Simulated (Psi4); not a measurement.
# CHBr2Cl (chlorodibromomethane): B3LYP/6-31G(d) (Cartesian functions)

What is the vertical singlet–triplet gap of CHBr2Cl (chlorodibromomethane) at B3LYP/6-31G* (Cartesian functions)? 

The calculation is run with Psi4 1.11.

2 further runs of the same task are left out: 2 set aside as unsound or not needed.

### Step 1. The system as given

The species is CHBr2Cl (5 atoms), meant as a singlet with charge 0. SMILES: `ClC(Br)Br`. The shape is that of a PBE0-D4/def2-TZVP optimisation.

Bond lengths: Cl1–C2 1.749 Å, C2–Br3 1.928 Å, C2–Br4 1.928 Å, C2–H5 1.083 Å. Angles: Cl1–C2–Br3 111.6°, Cl1–C2–Br4 111.6°, Br3–C2–Br4 111.4°, Cl1–C2–H5 108.5°, Br3–C2–H5 106.7°, Br4–C2–H5 106.7°.

### Step 2. Energy and gradient at B3LYP/6-31G(d) (Cartesian functions)

The input, chbr2cl.xyz:

```xyz
5
CHBr2Cl
Cl    -0.663610     0.371130     1.583100
C      0.056390     0.109080     0.011040
Br     1.210090    -1.435560     0.006830
Br    -1.281360    -0.007620    -1.372350
H      0.678490     0.962980    -0.228630
```

The input, calc.py:

```python
import psi4

psi4.set_memory(1600000000)
psi4.set_num_threads(1)
psi4.set_output_file('run.log', False)

with open('chbr2cl.xyz') as f:
    atoms = ''.join(f.readlines()[2:])
m = psi4.geometry('0 1\n' + atoms + 'symmetry c1\nno_reorient\nno_com')

psi4.set_options(dict(puream=False, e_convergence=1e-09, d_convergence=1e-08, scf_type='pk', dft_radial_points=99, dft_spherical_points=590))

energy_value, wavefunction = psi4.gradient('b3lyp/6-31G*', molecule=m, return_wfn=True)
psi4.oeprop(wavefunction, 'LOWDIN_CHARGES', 'MULLIKEN_CHARGES', 'QUADRUPOLE')
print('gradient / Eh bohr^-1')
print(energy_value.np.round(6))
print(f'energy = {wavefunction.energy():.10f} Eh')
```

On the command line:

```
python calc.py
```

run.log:

```text
[...]
  Running in c1 symmetry.
[...]
  Nuclear repulsion =  578.373981417868436
[...]
  Multiplicity = 1
[...]
  Nalpha       = 47
  Nbeta        = 47
[...]
    Number of basis functions: 106
[...]
   @RKS iter   1: -5646.02284614962173   -2.36398e+00   2.15713e-02 ADIIS/DIIS
[...]
   @RKS iter  11: -5646.64824254855739   -3.63798e-12   4.90907e-09 DIIS
[...]
    Orbital Energies [Eh]
    ---------------------
    Doubly Occupied:
       1A   -482.885474     2A   -482.885472     3A   -101.576121
       4A    -62.544084     5A    -62.544082     6A    -56.365506
       7A    -56.365501     8A    -56.361278     9A    -56.361276
      10A    -56.361271    11A    -56.361269    12A    -10.360386
      13A     -9.493550    14A     -8.731426    15A     -8.731424
      16A     -7.258125    17A     -7.247205    18A     -7.247049
      19A     -6.562742    20A     -6.562732    21A     -6.548137
      22A     -6.548134    23A     -6.548079    24A     -6.548077
      25A     -2.656056    26A     -2.656038    27A     -2.651912
      28A     -2.651904    29A     -2.651869    30A     -2.651835
      31A     -2.640304    32A     -2.640303    33A     -2.640301
      34A     -2.640300    35A     -0.927211    36A     -0.824980
[...]
  @RKS Final Energy: -5646.64824254855739
   => Energetics <=
    Nuclear Repulsion Energy =            578.3739814178684355
    One-Electron Energy =               -9003.5190380741078116
    Two-Electron Energy =                2952.7206659110024702
    DFT Exchange-Correlation Energy =    -174.2238518033208265
    Empirical Dispersion Energy =           0.0000000000000000
    VV10 Nonlocal Energy =                  0.0000000000000000
    Total Energy =                      -5646.6482425485583008
[...]
  -Total Gradient:
     Atom            X                  Y                   Z
    ------   -----------------  -----------------  -----------------
       1        0.005605059917    -0.003320179588    -0.013557193311
       2       -0.004978725346    -0.006113164558     0.002658027904
       3       -0.009062042421     0.010339969585     0.000293746475
       4        0.009072804083    -0.000056503927     0.010329159778
       5       -0.000638283610    -0.000855131443     0.000273213261
[...]
 Multipole Moments:
 ------------------------------------------------------------------------------------
     Multipole            Electronic (a.u.)      Nuclear  (a.u.)        Total (a.u.)
 ------------------------------------------------------------------------------------
 L = 1.  Multiply by 2.5417464519 to convert [e a0] to [Debye]
 Dipole X            :         24.3577895          -24.1109967            0.2467927
 Dipole Y            :         80.8180981          -80.4732879            0.3448103
 Dipole Z            :         39.6764397          -39.7652990           -0.0888593
 Magnitude           :                                                    0.4332398
 L = 2.  Multiply by 1.3450342976 to convert [e a0^2] to [Debye ang]
 Quadrupole XX       :       -457.3803389          416.6822062          -40.6981327
 Quadrupole XY       :        228.6076159         -228.3886143            0.2190016
[...]
  Mulliken Charges: (a.u.)
   Center  Symbol    Alpha    Beta     Spin     Total
       1    CL     8.47391  8.47391  0.00000  0.05219
       2     C     3.17628  3.17628  0.00000 -0.35256
       3    BR    17.49195 17.49195  0.00000  0.01609
       4    BR    17.49195 17.49195  0.00000  0.01610
       5     H     0.36591  0.36591  0.00000  0.26818
   Total alpha = 47.00000, Total beta = 47.00000, Total charge =  0.00000
  Lowdin Charges: (a.u.)
   Center  Symbol    Alpha    Beta     Spin     Total
       1    CL     8.47373  8.47373  0.00000  0.05254
[...]
```

On the terminal:

```text
gradient / Eh bohr^-1
[[ 5.6050e-03 -3.3200e-03 -1.3557e-02]
 [-4.9790e-03 -6.1130e-03  2.6580e-03]
 [-9.0620e-03  1.0340e-02  2.9400e-04]
 [ 9.0730e-03 -5.7000e-05  1.0329e-02]
 [-6.3800e-04 -8.5500e-04  2.7300e-04]]
energy = -5646.6482425486 Eh
```

Wall time 24 s (1 thread of Intel Xeon 6975P-C (Granite Rapids), shared host); peak memory 0.65 GiB.

### Step 3. The triplet at the same level

The input, job.inp:

```
memory 1.6 GB

molecule {
  0 3
  Cl
  C 1 1.74884
  Br 2 1.92794 1 111.6158
  Br 2 1.927942 1 111.61793 3 125.41732
  H 2 1.083326 1 108.49263 3 -117.28959
  symmetry c1
}

set {
  reference            uks
  puream               false
  e_convergence        1e-09
  d_convergence        1e-08
  scf_type             pk
  dft_radial_points    99
  dft_spherical_points 590
  maxiter              100
}

result, w = gradient("b3lyp/6-31G*", return_wfn=True)
```

On the command line:

```
psi4 job.inp job.out -n 1
```

job.out:

```text
[...]
  Running in c1 symmetry.
[...]
  Nuclear repulsion =  578.374105775340809
[...]
  Multiplicity = 3
[...]
  Nalpha       = 48
  Nbeta        = 46
[...]
    Number of basis functions: 106
[...]
   @UKS iter   1: -5645.79323601306805   -2.13437e+00   2.17251e-02 DIIS/ADIIS
[...]
   @UKS iter  19: -5646.47745762713657   -1.09139e-11   6.92958e-09 DIIS
[...]
   @S^2 Observed:                2.004346564E+00
[...]
    Orbital Energies [Eh]
    ---------------------
    Alpha Occupied:
       1A   -482.905859     2A   -482.905858     3A   -101.568351
       4A    -62.563462     5A    -62.563461     6A    -56.384334
       7A    -56.384331     8A    -56.383034     9A    -56.383032
      10A    -56.380133    11A    -56.380132    12A    -10.297225
      13A     -9.485052    14A     -8.751771    15A     -8.751770
      16A     -7.248557    17A     -7.240871    18A     -7.238406
      19A     -6.578703    20A     -6.578695    21A     -6.575703
      22A     -6.575701    23A     -6.566243    24A     -6.566241
      25A     -2.674390    26A     -2.674353    27A     -2.674014
      28A     -2.674008    29A     -2.666708    30A     -2.666681
      31A     -2.664601    32A     -2.664580    33A     -2.662885
      34A     -2.662876    35A     -0.922507    36A     -0.833273
[...]
  @UKS Final Energy: -5646.47745762713657
   => Energetics <=
    Nuclear Repulsion Energy =            578.3741057753408086
    One-Electron Energy =               -9002.5394720753611182
    Two-Electron Energy =                2951.9218507711589154
    DFT Exchange-Correlation Energy =    -174.2339420982750653
    Empirical Dispersion Energy =           0.0000000000000000
    VV10 Nonlocal Energy =                  0.0000000000000000
    Total Energy =                      -5646.4774576271356636
[...]
 Multipole Moments:
 ------------------------------------------------------------------------------------
     Multipole            Electronic (a.u.)      Nuclear  (a.u.)        Total (a.u.)
 ------------------------------------------------------------------------------------
 L = 1.  Multiply by 2.5417464519 to convert [e a0] to [Debye]
 Dipole X            :          3.4745402           -3.8127389           -0.3381987
 Dipole Y            :         -1.7927204            1.9671839            0.1744636
 Dipole Z            :          6.0847663           -5.8520889            0.2326774
 Magnitude           :                                                    0.4460433
[...]
  -Total Gradient:
     Atom            X                  Y                   Z
    ------   -----------------  -----------------  -----------------
       1        0.004563477449    -0.002356541965     0.032644531290
       2        0.045948381279    -0.023702767857     0.034106428001
       3       -0.001495796989     0.067822658789    -0.032679240642
       4       -0.056137806711    -0.038086695912    -0.032680653295
       5        0.007125841986    -0.003678765650    -0.001389200850
[...]
```

It took 39 s on 1 thread of Intel Xeon 6975P-C (Granite Rapids), shared host; peak memory 0.65 GiB.

### Step 4. Outcome

Level: B3LYP/6-31G* (Cartesian functions).

| quantity | value |
| --- | --- |
| singlet: total energy | -5646.64824 Eh |
| singlet: dipole moment | 1.10 D |
| singlet: HOMO energy | -7.93 eV |
| singlet: LUMO energy | -1.83 eV |
| singlet: HOMO–LUMO gap | 6.10 eV |
| singlet: largest force on an atom | 0.773 eV/Å |
| triplet: total energy | -5646.47746 Eh |
| triplet: dipole moment | 1.13 D |
| triplet: HOMO energy (highest over α and β) | -3.45 eV |
| triplet: ⟨S²⟩ | 2.004 |
| triplet: largest force on an atom | 3.872 eV/Å |
| vertical energy of the triplet above the singlet | 4.647 eV |

What this shows: At this shape the triplet lies 4.65 eV (107 kcal/mol) above the singlet. The largest force (singlet) is 0.77 eV/Å: the shape isn't a stationary point for this species at this level. Mulliken charges (singlet) run from -0.35 on C2 to +0.27 on H5; they depend strongly on the basis.
